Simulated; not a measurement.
# Mn2O3: a trial structure relaxed

Aim: relax Mn2O3 from this start, A-type sesquioxide type (P-3m1, No. 164), and see where it ends.

Computed with an electronic-structure code (DFT PBE, scalar-relativistic, plane waves, PAW, unless a step's input says otherwise).

**1. The starting structure**

Symmetry: P-3m1, No. 164, trigonal system. The conventional cell has a = 3.418 Å, b = 3.418 Å, c = 5.318 Å, α = 90.00°, β = 90.00°, γ = 120.00°. Mn (site symmetry 3m) is surrounded by 7 O at 2.06 to 2.36 Å. Around O (site symmetry -3m) lie 6 Mn at 2.36 Å. O (site symmetry 3m) has 4 Mn at 2.06 to 2.13 Å as nearest neighbours.

Coordinates:

```xyz
5
Lattice="3.4181 0.0000 0.0000 -1.7090 2.9602 0.0000 0.0000 0.0000 5.3180" Properties=species:S:1:pos:R:3 pbc="T T T"
Mn    0.0000    1.9734    1.3029
Mn    1.7090    0.9867    4.0151
O     0.0000    0.0000    0.0000
O     0.0000    1.9734    3.4301
O     1.7090    0.9867    1.8879
```

**2. Probe: one point at the start**

Input file input.yaml:

```yaml
crystal:
  lattice:
    - [3.4180970568, 0.0, 0.0]
    - [-1.7090485284, 2.9601588838, 0.0]
    - [0.0, 0.0, 5.3180037965]
  atoms:
    - { symbol: Mn, position: [0.3333333333, 0.6666666667, 0.245], spin: 4.0 }
    - { symbol: Mn, position: [0.6666666667, 0.3333333333, 0.755], spin: 4.0 }
    - { symbol: O, position: [0.0, 0.0, 0.0] }
    - { symbol: O, position: [0.3333333333, 0.6666666667, 0.645] }
    - { symbol: O, position: [0.6666666667, 0.3333333333, 0.355] }
basis:
  ecutwfc: 420
kpoints:
  mp_grid: { grid: [6, 6, 4] }
hamiltonian:
  xc: pbe
scf:
  occupations: { method: gaussian, width: 0.1 }
  lower_state_search: "off"
output:
  forces: true
  stress: true
  eigenvalues: true
  populations: true
magnetization:
  spin_polarized: true
```

Launch:

```bash
$ dft run input.yaml --threads 1 --pin off --max-ram 2560MiB --backend cpu --events-out ev --progress --plain --runs-dir out
```

What it wrote (excerpt; [...] marks lines left out):

```text
[...]
SCF converged after 14 iterations
Magnetization: 8.0000 μB (28.0000 up, 20.0000 down)
Absolute magnetization: 8.2267 μB (∫|ρ↑−ρ↓|, with the PAW one-centre terms)
Spin contamination: 0.2244 ħ² per cell (⟨S²⟩ above its minimum at these occupations)
Per-site moments (μB) at R_I (Å): [(3.5118874047547832, 0.8490553329372813), (3.5118874047547823, 0.8490553329372813), (-0.0542405109297927, 0.9754590981654695), (-0.018531136518868042, 0.8490553329372813), (-0.018531136518868323, 0.8490553329372813)]
Free energy (F): -9498.775283 eV
[...]
E sigma→0 (E₀):  -9498.765122 eV
Entropy (-TS):   -0.020322 eV (-4.064 meV/atom)
Fermi energy:    10.844165 eV
[...]
  atom   2  Mn     0.00000000    -0.00000000    -0.35421658
  atom   3  O     -0.00000000     0.00000000     0.00000000
  atom   4  O      0.00000000    -0.00000000     0.62016920
  atom   5  O      0.00000000     0.00000000    -0.62016920
[...]
--- Stress (GPa, compression-positive) ---
      -16.558443       0.000000       0.000000
        0.000000     -16.558443       0.000000
        0.000000       0.000000      -3.769136
  P = ⅓ Tr σ = -12.2953 GPa (-122.953 kbar)
--- Band table (eV; the first three rows and the last of 48) ---
[...]
--- Löwdin populations: 5 sites ---
  site symbol       q [e]    m [muB]
     0     Mn     13.6365     3.9626
     1     Mn     13.6365     3.9626
     2      O      6.8923    -0.0510
     3      O      6.7996     0.0284
     4      O      6.7996     0.0284
  spilling = 0.004903 (of n_electrons = 48.000000)
```

Run time: 6.6 s. Hardware: 1 thread of Arm Neoverse V2, shared host; peak memory 0.34 GiB.

Per atom:

| atom | moment in the atom's sphere (μB) | Löwdin electrons |
| --- | --- | --- |
| Mn1 | 3.51 | 13.64 |
| Mn2 | 3.51 | 13.64 |
| O3 | -0.05 | 6.89 |
| O4 | -0.02 | 6.80 |
| O5 | -0.02 | 6.80 |

The Löwdin counts miss 0.24 of the 48 electrons, which the atomic orbitals do not span, so they are no charges.

The probe gives pressure -12.3 GPa, largest force 0.62 eV/Å, gap on this mesh none (metal). Stress or forces are large, so a loose relaxation on a coarse mesh comes first.

**3. Rough relaxation on the coarse mesh**

input.yaml, as its differences from that of step 2:

```diff
@@ -6,4 +6,4 @@
   atoms:
-    - { symbol: Mn, position: [0.3333333333, 0.6666666667, 0.245], spin: 4.0 }
-    - { symbol: Mn, position: [0.6666666667, 0.3333333333, 0.755], spin: 4.0 }
+    - { symbol: Mn, position: [0.3333333333, 0.6666666667, 0.245], spin: 3.86 }
+    - { symbol: Mn, position: [0.6666666667, 0.3333333333, 0.755], spin: 3.86 }
     - { symbol: O, position: [0.0, 0.0, 0.0] }
@@ -27 +27,6 @@
   spin_polarized: true
+relax:
+  adjacent_minimum: "off"
+  f_tol: 0.04
+  max_steps: 70
+  cell: { stress_tol: 0.4 }
```

Launch:

```bash
$ dft run input.yaml --threads 1 --pin off --max-ram 2560MiB --backend cpu --events-out ev --progress --plain --runs-dir out
```

What it wrote:

```text
Warning: RAYON_NUM_THREADS=1 ignored (pool sized by the plan → 1); use --threads N
Engine: dft, aarch64-unknown-linux-gnu
Pseudopotentials: kind: paw
Pseudopotential: Mn, paw, valence charge 15, recommended cutoff 420 eV (normal), Mn.paw
Pseudopotential: O, paw, valence charge 6, recommended cutoff 420 eV (normal), O.paw
Functional definition: PBE
  parameter kappa = 0.804
  parameter beta = 0.06672455060314922
  exchange = pbe_x(kappa = kappa, mu = beta*pi^2/3)
  correlation = pbe_c(beta = beta)
Crystal: 5 atoms, lattice volume = 53.808 Å³
Basis set: ecut = 420 eV, 1085 PW (Γ), exchange–correlation on 48×48×72 points (8 copies of the dense FFT grid, shifted against one another)
Bands: 34, of which v1, the nominal top of the filled ones, is band 24 counted from 1 (23 counted from 0)
Symmetry: 12 space group operations
Space group: P-3m1 (ITA 164), of the structure as read, at distance tolerance 3.8e-5 Å
Magnetic group: BNS 164.85 (UNI 1315), of the structure as read, at distance tolerance 3.8e-5 Å
k-points: 24 of 144
Non-local potential: Mn, projectors of the file, l = 0: 3, l = 1: 2, l = 2: 3, l = 3: 1
Non-local potential: O, projectors of the file, l = 0: 2, l = 1: 2, l = 2: 1
PAW form: soft (Blöchl's): semilocal exchange-correlation on the pseudo side does not see the compensation charge
PAW one-centre angular grid: Mn, 590 points (default); XC on 64 Gauss nodes
PAW one-centre angular grid: O, 110 points (default); XC on 64 Gauss nodes
Initial density: superposition of atomic densities (chi_scale 0.1, normalization cell, long waves kept (reshape's long-wave potential 0.07 eV rms))
Starting moments: Σ|m| = 7.72 μB on 2 of 5 sites
Initial wavefunctions: pseudopotential atomic-orbital guess
Functional: x = pbe(κ = 0.804, μ = 0.2195149727645171), c = pbe(β = 0.06672455060314922)
SCF iter   1: F=—  HF=-9505.088568 eV  |F-HF|=—  |Δ(HF+E_count)|=         —  Δρ=2.66e-1 (↑1.69e-1 ↓2.66e-1)  dr2=9.72e1  dr2_m=2.22e0  M=4.684 μB ∫|m|=5.279 μB  β_m=0.30  ethr=3.10e-3  ⟨swp⟩=4.6  Hψ=5344  notcnv=0
preconditioner: auto → Kerker (q_TF=auto, 2.677 Å⁻¹)  [metal: Δε(μ)=0.009 eV  Ē_g=10.137 eV  σ=0.100 eV  W_gap=0.05  n_scr=22 (ndim 8)  ℏωp=28.6 eV  f_vac=0.000  D(μ)=7.27/eV (n_scr^D=110)]
spin=Collinear: Kerker preconditioning applied to the charge; magnetization (m = ρ↑ − ρ↓) channel mixes plain (no charge-response kernel on spin).
SCF iter   2: F=—  HF=-9500.744386 eV  |F-HF|=—  |Δ(HF+E_count)|=    4.34e0  Δρ=9.89e-2 (↑8.01e-2 ↓9.89e-2)  dr2=1.34e1  dr2_m=2.82e-1  M=8.000 μB ∫|m|=8.019 μB  β_m=0.30  ethr=3.10e-3  ⟨swp⟩=3.9  Hψ=4184  notcnv=0  defer=122
SCF iter   3: F=—  HF=-9498.797126 eV  |F-HF|=—  |Δ(HF+E_count)|=    1.95e0  Δρ=5.33e-2 (↑3.02e-2 ↓5.33e-2)  dr2=2.28e0  dr2_m=3.12e-1  M=8.000 μB ∫|m|=8.073 μB  β_m=0.30  ethr=3.10e-3  ⟨swp⟩=3.9  Hψ=3721  notcnv=0  defer=95
Mixer restart at iter 3: flushing history
spin-set hold released at iteration 3 (the charge has settled, or the pull on large starting moments outlasts its swing): the magnetisation degrees of freedom join the quasi-Newton model from the next iteration; the mixer history was flushed
SCF iter   4: F=—  HF=-9498.617214 eV  |F-HF|=—  |Δ(HF+E_count)|=   1.80e-1  Δρ=2.54e-2 (↑2.50e-2 ↓2.54e-2)  dr2=2.40e-1  dr2_m=2.50e-1  M=8.000 μB ∫|m|=8.111 μB  β_m=0.38  ethr=3.10e-3  ⟨swp⟩=2.1  Hψ=2599  notcnv=0  defer=95
SCF iter   5: F=—  HF=-9498.703597 eV  |F-HF|=—  |Δ(HF+E_count)|=   8.64e-2  Δρ=1.71e-2 (↑1.37e-2 ↓1.71e-2)  dr2=1.36e-1  dr2_m=8.50e-2  M=8.000 μB ∫|m|=8.142 μB  β_m=0.62  ethr=5.00e-4  ⟨swp⟩=2.0  Hψ=1944  notcnv=0  defer=95
SCF iter   6: F=—  HF=-9498.769000 eV  |F-HF|=—  |Δ(HF+E_count)|=   6.54e-2  Δρ=3.04e-3 (↑3.04e-3 ↓2.66e-3)  dr2=2.14e-2  dr2_m=4.78e-4  M=8.000 μB ∫|m|=8.205 μB  β_m=0.81  ethr=2.83e-4  ⟨swp⟩=2.1  Hψ=2799  notcnv=0  defer=95
SCF iter   7: F=—  HF=-9498.774740 eV  |F-HF|=—  |Δ(HF+E_count)|=   5.74e-3  Δρ=3.96e-3 (↑3.96e-3 ↓2.08e-3)  dr2=1.83e-2  dr2_m=5.96e-4  M=8.000 μB ∫|m|=8.221 μB  β_m=0.68  ethr=4.45e-5  ⟨swp⟩=2.1  Hψ=2090  notcnv=0  defer=95
SCF iter   8: F=—  HF=-9498.773976 eV  |F-HF|=—  |Δ(HF+E_count)|=   7.64e-4  Δρ=1.00e-3 (↑1.00e-3 ↓9.44e-4)  dr2=3.63e-3  dr2_m=7.32e-6  M=8.000 μB ∫|m|=8.222 μB  β_m=0.84  ethr=3.81e-5  ⟨swp⟩=1.6  Hψ=1777  notcnv=0  defer=95
SCF iter   9: F=—  HF=-9498.774879 eV  |F-HF|=—  |Δ(HF+E_count)|=   9.04e-4  Δρ=4.40e-4 (↑4.15e-4 ↓4.40e-4)  dr2=7.99e-4  dr2_m=8.06e-7  M=8.000 μB ∫|m|=8.224 μB  β_m=0.92  ethr=7.56e-6  ⟨swp⟩=1.8  Hψ=1716  notcnv=0  defer=95
SCF iter  10: F=—  HF=-9498.775099 eV  |F-HF|=—  |Δ(HF+E_count)|=   2.20e-4  Δρ=2.64e-4 (↑2.64e-4 ↓1.26e-4)  dr2=1.05e-4  dr2_m=3.79e-6  M=8.000 μB ∫|m|=8.223 μB  β_m=0.96  ethr=1.66e-6  ⟨swp⟩=2.1  Hψ=2066  notcnv=0  defer=95
SCF iter  11: F=—  HF=-9498.775097 eV  |F-HF|=—  |Δ(HF+E_count)|=   2.18e-6  Δρ=1.21e-4 (↑1.21e-4 ↓6.79e-5)  dr2=2.10e-5  dr2_m=7.93e-7  M=8.000 μB ∫|m|=8.223 μB  β_m=0.87  ethr=2.19e-7  ⟨swp⟩=2.5  Hψ=2490  notcnv=0  defer=95
SCF iter  12: F=—  HF=-9498.775285 eV  |F-HF|=—  |Δ(HF+E_count)|=   1.88e-4  Δρ=7.93e-5 (↑7.93e-5 ↓7.41e-5)  dr2=1.33e-5  dr2_m=5.76e-8  M=8.000 μB ∫|m|=8.223 μB  β_m=0.77  ethr=4.38e-8  ⟨swp⟩=2.0  Hψ=2447  notcnv=0  defer=95
SCF iter  13: F=—  HF=-9498.775283 eV  |F-HF|=—  |Δ(HF+E_count)|=   1.84e-6  Δρ=1.96e-5 (↑1.96e-5 ↓1.39e-5)  dr2=6.36e-7  dr2_m=3.82e-8  M=8.000 μB ∫|m|=8.223 μB  β_m=0.89  ethr=2.77e-8  ⟨swp⟩=2.2  Hψ=2205  notcnv=0  defer=95
SCF iter  14: F=-9498.775283 eV  HF=-9498.775283 eV  |F-HF|=2.02e-8  |Δ(HF+E_count)|=   4.01e-7  Δρ=4.63e-6 (↑3.81e-6 ↓4.63e-6)  dr2=3.15e-8  dr2_m=1.15e-9  M=8.000 μB ∫|m|=8.223 μB  ethr=2.08e-10  ⟨swp⟩=6.2  Hψ=6771  notcnv=0
SCF 1 converged in 14 iterations: F = -9498.775283 eV  dr2 = 3.15e-8
relax step   1: F+E_penalty+E_count = -9498.77528323 eV  Δ(F+E_penalty+E_count) = +0.000e0 eV  max|allowed force component| = 6.202e-1 eV/Å  Δτ_max = 0.0000 Å  P = -12.295 GPa  Ω = 53.808 Å³  (14 SCF iters, dr2 threshold 1.00e-7 eV, accepted)
[... from here on, the SCF cycles and remarks between the steps are left out ...]
relax step   2: F+E_penalty+E_count = -9498.99657768 eV  Δ(F+E_penalty+E_count) = -2.213e-1 eV  max|allowed force component| = 6.813e-1 eV/Å  Δτ_max = 0.0039 Å  P = -4.845 GPa  Ω = 51.309 Å³  energy of the carried Pulay correction = +1.134e-2 eV  (9 SCF iters, dr2 threshold 5.00e-7 eV, accepted)
relax step   3: F+E_penalty+E_count = -9499.19529322 eV  Δ(F+E_penalty+E_count) = -1.987e-1 eV  max|allowed force component| = 9.358e-1 eV/Å  Δτ_max = 0.0364 Å  P = +8.475 GPa  Ω = 48.299 Å³  energy of the carried Pulay correction = +2.574e-2 eV  (8 SCF iters, dr2 threshold 5.00e-7 eV, accepted)
relax step   4: F+E_penalty+E_count = -9499.37776799 eV  Δ(F+E_penalty+E_count) = -1.825e-1 eV  max|allowed force component| = 3.673e-1 eV/Å  Δτ_max = 0.0693 Å  P = +8.186 GPa  Ω = 48.511 Å³  energy of the carried Pulay correction = +2.470e-2 eV  (11 SCF iters, dr2 threshold 5.00e-7 eV, accepted)
relax step   5: F+E_penalty+E_count = -9499.51479411 eV  Δ(F+E_penalty+E_count) = -1.370e-1 eV  max|allowed force component| = 3.921e-1 eV/Å  Δτ_max = 0.0458 Å  P = +1.322 GPa  Ω = 50.459 Å³  energy of the carried Pulay correction = +1.532e-2 eV  (9 SCF iters, dr2 threshold 5.00e-7 eV, accepted)
relax step   6: F+E_penalty+E_count = -9499.56968209 eV  Δ(F+E_penalty+E_count) = -5.489e-2 eV  max|allowed force component| = 1.162e-1 eV/Å  Δτ_max = 0.0479 Å  P = +0.203 GPa  Ω = 51.524 Å³  energy of the carried Pulay correction = +1.035e-2 eV  (10 SCF iters, dr2 threshold 5.00e-7 eV, accepted)
relax step   7: F+E_penalty+E_count = -9499.57220091 eV  Δ(F+E_penalty+E_count) = -2.519e-3 eV  max|allowed force component| = 2.616e-2 eV/Å  Δτ_max = 0.0157 Å  P = +0.295 GPa  Ω = 51.699 Å³  energy of the carried Pulay correction = +9.537e-3 eV  (7 SCF iters, dr2 threshold 5.00e-7 eV, accepted)
relax step   8: F+E_penalty+E_count = -9499.68173360 eV  Δ(F+E_penalty+E_count) = -1.095e-1 eV  max|allowed force component| = 2.448e-2 eV/Å  Δτ_max = 0.0000 Å  P = +2.610 GPa  Ω = 51.699 Å³  stress off target by 7.07e0 GPa  SCF on the basis re-selected at this cell (its energy is not comparable with the rows above)  (9 SCF iters)
relax step   9: F+E_penalty+E_count = -9499.74605487 eV  Δ(F+E_penalty+E_count) = -6.432e-2 eV  max|allowed force component| = 1.726e-1 eV/Å  Δτ_max = 0.0388 Å  P = +1.524 GPa  Ω = 52.938 Å³  energy of the carried Pulay correction = -6.210e-3 eV  (9 SCF iters, dr2 threshold 5.00e-7 eV, accepted)
relax step  10: F+E_penalty+E_count = -9499.75956165 eV  Δ(F+E_penalty+E_count) = -1.351e-2 eV  max|allowed force component| = 2.314e-1 eV/Å  Δτ_max = 0.0420 Å  P = -1.152 GPa  Ω = 55.009 Å³  energy of the carried Pulay correction = -1.574e-2 eV  (9 SCF iters, dr2 threshold 5.00e-7 eV, accepted)
relax step  11: F+E_penalty+E_count = -9499.76562527 eV  Δ(F+E_penalty+E_count) = -6.064e-3 eV  max|allowed force component| = 2.428e-2 eV/Å  Δτ_max = 0.0150 Å  P = -0.223 GPa  Ω = 54.788 Å³  energy of the carried Pulay correction = -1.484e-2 eV  (8 SCF iters, dr2 threshold 5.00e-7 eV, accepted)
relax step  12: F+E_penalty+E_count = -9499.80380402 eV  Δ(F+E_penalty+E_count) = -3.818e-2 eV  max|allowed force component| = 3.105e-2 eV/Å  Δτ_max = 0.0000 Å  P = +0.753 GPa  Ω = 54.788 Å³  stress off target by 2.07e0 GPa  SCF on the basis re-selected at this cell (its energy is not comparable with the rows above)  (9 SCF iters)
relax step  13: F+E_penalty+E_count = -9499.81229589 eV  Δ(F+E_penalty+E_count) = -8.492e-3 eV  max|allowed force component| = 1.175e-2 eV/Å  Δτ_max = 0.0268 Å  P = +0.865 GPa  Ω = 55.709 Å³  energy of the carried Pulay correction = -4.443e-3 eV  (8 SCF iters, dr2 threshold 5.00e-7 eV, accepted)
relax step  14: F+E_penalty+E_count = -9499.81136495 eV  Δ(F+E_penalty+E_count) = +9.309e-4 eV  max|allowed force component| = 5.938e-2 eV/Å  Δτ_max = 0.0203 Å  P = -0.190 GPa  Ω = 56.661 Å³  energy of the carried Pulay correction = -9.531e-3 eV  (11 SCF iters, dr2 threshold 5.00e-7 eV, accepted)
relax step  15: F+E_penalty+E_count = -9499.80964764 eV  Δ(F+E_penalty+E_count) = +1.717e-3 eV  max|allowed force component| = 6.094e-3 eV/Å  Δτ_max = 0.0171 Å  P = +0.002 GPa  Ω = 57.147 Å³  energy of the carried Pulay correction = -1.242e-2 eV  (9 SCF iters, dr2 threshold 2.20e-7 eV, accepted)
relax step  16: F+E_penalty+E_count = -9499.82623015 eV  Δ(F+E_penalty+E_count) = -1.658e-2 eV  max|allowed force component| = 3.879e-3 eV/Å  Δτ_max = 0.0000 Å  P = +0.146 GPa  Ω = 57.147 Å³  stress off target by 7.52e-1 GPa  SCF on the basis re-selected at this cell (its energy is not comparable with the rows above)  (7 SCF iters)
relax step  17: F+E_penalty+E_count = -9499.82550144 eV  Δ(F+E_penalty+E_count) = +7.287e-4 eV  max|allowed force component| = 1.754e-2 eV/Å  Δτ_max = 0.0191 Å  P = +0.141 GPa  Ω = 57.917 Å³  energy of the carried Pulay correction = -3.565e-3 eV  (9 SCF iters, dr2 threshold 5.00e-7 eV, accepted)
relax step  18: F+E_penalty+E_count = -9499.82342140 eV  Δ(F+E_penalty+E_count) = +2.080e-3 eV  max|allowed force component| = 6.045e-3 eV/Å  Δτ_max = 0.0149 Å  P = +0.056 GPa  Ω = 58.434 Å³  energy of the carried Pulay correction = -6.107e-3 eV  (9 SCF iters, accepted)
relax step  19: F+E_penalty+E_count = -9499.83059873 eV  Δ(F+E_penalty+E_count) = -7.177e-3 eV  max|allowed force component| = 5.262e-3 eV/Å  Δτ_max = 0.0000 Å  P = +0.105 GPa  Ω = 58.434 Å³  stress off target by 3.25e-1 GPa  SCF on the basis re-selected at this cell (its energy is not comparable with the rows above)  (7 SCF iters)
basis re-selected at this cell: Δ(F+E_penalty+E_count) = -7.177e-3 eV, ΔP = +0.049 GPa vs the last step (what re-selecting the basis moved, of the pressure what is left beyond the Pulay correction that the steps carried, after the strain that the cell walked since its last selection, with what the two solves' SCF thresholds leave and, on support functions, any second-order correction that the steps lacked; it is no measure of the basis error at this ecutwfc). The dense FFT grid was sized anew with the basis: this SCF ran on 24×24×50 points, the steps before it on 24×24×48, so part of this shift can come from that change (see relax.cell in the input reference). This SCF's stress stands 3.25e-1 GPa from its target on what of the cell is left free (relax.cell.stress_tol is 4.00e-1 GPa) and its largest allowed force component is 5.26e-3 eV/Å (relax.f_tol is 4.00e-2 eV/Å): within both
SCF converged after 7 iterations
Magnetization: 8.0000 μB (28.0000 up, 20.0000 down)
Absolute magnetization: 8.0454 μB (∫|ρ↑−ρ↓|, with the PAW one-centre terms)
Spin contamination: 0.0971 ħ² per cell (⟨S²⟩ above its minimum at these occupations)
Per-site moments (μB) at R_I (Å): [(3.2492410393793802, 0.7930942026107743), (3.24924103937938, 0.7930942026107741), (0.07489306852337953, 0.9173825112324004), (0.09492854285849904, 0.7930942026107741), (0.09492854285849911, 0.7930942026107743)]
Free energy (F): -9499.830599 eV
Harris-Foulkes:  -9499.830599 eV  (|F-HF|=4.57e-10)
Internal energy: -9499.812556 eV  (E = F + TS)
E sigma→0 (E₀):  -9499.821578 eV
Entropy (-TS):   -0.018042 eV (-3.608 meV/atom)
Fermi energy:    9.810859 eV
--- Per-component energies (eV) ---
  E_band       = -663.578905
  E_kinetic    = 1118.909449
  E_local      = -6611.670846  (includes V_loc(G=0)·N_el)
  E_nonlocal   = 637.100902
  E_hartree    = 2732.286373
  E_xc         = -444.182372
  E_vxc        = -567.367096  (∫ρ·V_xc dr)
  E_paw        = -3076.196781  (= ΣΔE_a)
  E_vpaw       = -705.130792  (= ΣTr[D̂ρ^β])
  E_aug_tail   = 0.007172  (compensation charges beyond the density's cutoff)
  E_ewald      = -3856.066453
  E_smearing   = -0.018042  (= −TS)
  E_closure    = -0.000000  (closes the sum)
  Σ components = -9499.830599   (vs F -9499.830599, Δ=0.00e0)
--- Forces (eV/Å), atoms counted from 1 ---
  atom   1  Mn    -0.00000000    -0.00000000    -0.00150269
  atom   2  Mn     0.00000000     0.00000000     0.00150269
  atom   3  O      0.00000000     0.00000000     0.00000000
  atom   4  O     -0.00000000    -0.00000000    -0.00526232
  atom   5  O      0.00000000     0.00000000     0.00526232
  max |Σ_I F_I| component: 3.70e-17 eV/Å
--- Stress (GPa, compression-positive) ---
       -0.004823       0.000000       0.000000
        0.000000      -0.004823       0.000000
        0.000000       0.000000       0.325016
  P = ⅓ Tr σ = 0.1051 GPa (1.051 kbar)
--- Band table (eV; the first three rows and the last of 48) ---
  k-point 0 ↑: bands = ["-72.5174", "-72.5152", "-41.2520", "-41.2280", "-41.2044", "-41.2044", "-41.2020", "-41.2020", "-10.5561", "-9.5556", "-8.9161", "2.8269", "3.1276", "3.1276", "3.6474", "3.6474", "3.9449", "6.1929", "6.2783", "6.2783", "6.5019", "6.5019", "7.0344", "7.0344", "7.7257", "8.7669", "10.2865", "10.2865", "10.9134", "10.9134", "12.8070", "15.7445", "16.2262", "20.2977"]
[... 3 lines left out ...]
--- Relaxed structure (15 steps of the walk, 15 accepted, 4 SCFs on fresh bases) ---
  F+E_penalty+E_count = -9499.83059873 eV   max|allowed force component| = 5.262e-3 eV/Å   (the final SCF, on the basis selected at the relaxed cell)
  cell:  # Å, volume = 58.4339 Å³
    - [3.062544102268091, 0.0, 9.299813775801798e-34]
    - [-1.5312720511340454, 2.6522409927743746, -1.2703781868209737e-33]
    - [1.4468999605491327e-33, -1.4468999605491327e-33, 7.193989620038225]
  atoms:
    - { symbol: Mn, position: [0.33333333333333337, 0.6666666666666667, 0.1875070475664705] }
    - { symbol: Mn, position: [0.6666666666666667, 0.33333333333333337, 0.8124929524335294] }
    - { symbol: O, position: [4.016064805482375e-34, -8.891766829606677e-35, 8.236092143148846e-84] }
    - { symbol: O, position: [0.33333333333333337, 0.6666666666666667, 0.7075280374624877] }
    - { symbol: O, position: [0.6666666666666667, 0.33333333333333337, 0.2924719625375124] }
--- Löwdin populations: 5 sites ---
  site symbol       q [e]    m [muB]
     0     Mn     13.6621     3.7557
     1     Mn     13.6621     3.7557
     2      O      6.9172     0.0949
     3      O      6.7635     0.1663
     4      O      6.7635     0.1663
  spilling = 0.004824 (of n_electrons = 48.000000)
```

Run time: 1.9 min. Hardware: 1 thread of Arm Neoverse V2, shared host; peak memory 0.37 GiB.

The steps of the relaxation:

```csv
step,E - E(step 1) (eV/cell),largest force component (eV/Å),pressure (GPa),volume (Å³)
1,0.0000,0.6202,-12.30,53.81
2,-0.2213,0.6813,-4.85,51.31
3,-0.4200,0.9358,8.48,48.30
4,-0.6025,0.3673,8.19,48.51
5,-0.7395,0.3921,1.32,50.46
6,-0.7944,0.1162,0.20,51.52
7,-0.7969,0.0262,0.29,51.70
8,-0.9065,0.0245,2.61,51.70
9,-0.9708,0.1726,1.52,52.94
10,-0.9843,0.2314,-1.15,55.01
11,-0.9903,0.0243,-0.22,54.79
12,-1.0285,0.0311,0.75,54.79
13,-1.0370,0.0118,0.87,55.71
14,-1.0361,0.0594,-0.19,56.66
15,-1.0344,0.0061,0.00,57.15
16,-1.0509,0.0039,0.15,57.15
17,-1.0502,0.0175,0.14,57.92
18,-1.0481,0.0060,0.06,58.43
19,-1.0553,0.0053,0.11,58.43
```

Step 1 is the start. Steps 8, 12, 16, 19 each repeat the geometry before them on a plane-wave basis chosen anew, so the energy can jump there without any move. The walk judges its steps with a correction for the finite basis (Pulay term) that this column leaves out, so accepted steps can climb here and lower ones be refused.

|  | before | after | change |
| --- | --- | --- | --- |
| a (Å) | 3.418 | 3.063 | -10.4 % |
| b (Å) | 3.418 | 3.063 | -10.4 % |
| c (Å) | 5.318 | 7.194 | +35.3 % |
| volume (Å³/atom) | 10.76 | 11.69 | +8.6 % |
| shortest distance (Å) | 2.058 | 1.923 | -6.6 % |
| space group (0.01 Å) | P-3m1 | P-3m1 | same |

The end holds layers, chains or molecules that no bond joins, and this functional has no dispersion term, so the space between them comes out too large.

The run keeps the 12 symmetry operations of the start, so it could not have lowered the symmetry.

By site:

| atom | moment in the atom's sphere (μB) | Löwdin electrons |
| --- | --- | --- |
| Mn1 | 3.25 | 13.66 |
| Mn2 | 3.25 | 13.66 |
| O3 | 0.07 | 6.92 |
| O4 | 0.09 | 6.76 |
| O5 | 0.09 | 6.76 |

The Löwdin counts miss 0.23 of the 48 electrons, which the atomic orbitals do not span, so they are no charges.

(Part 1 of 3 ends here.)
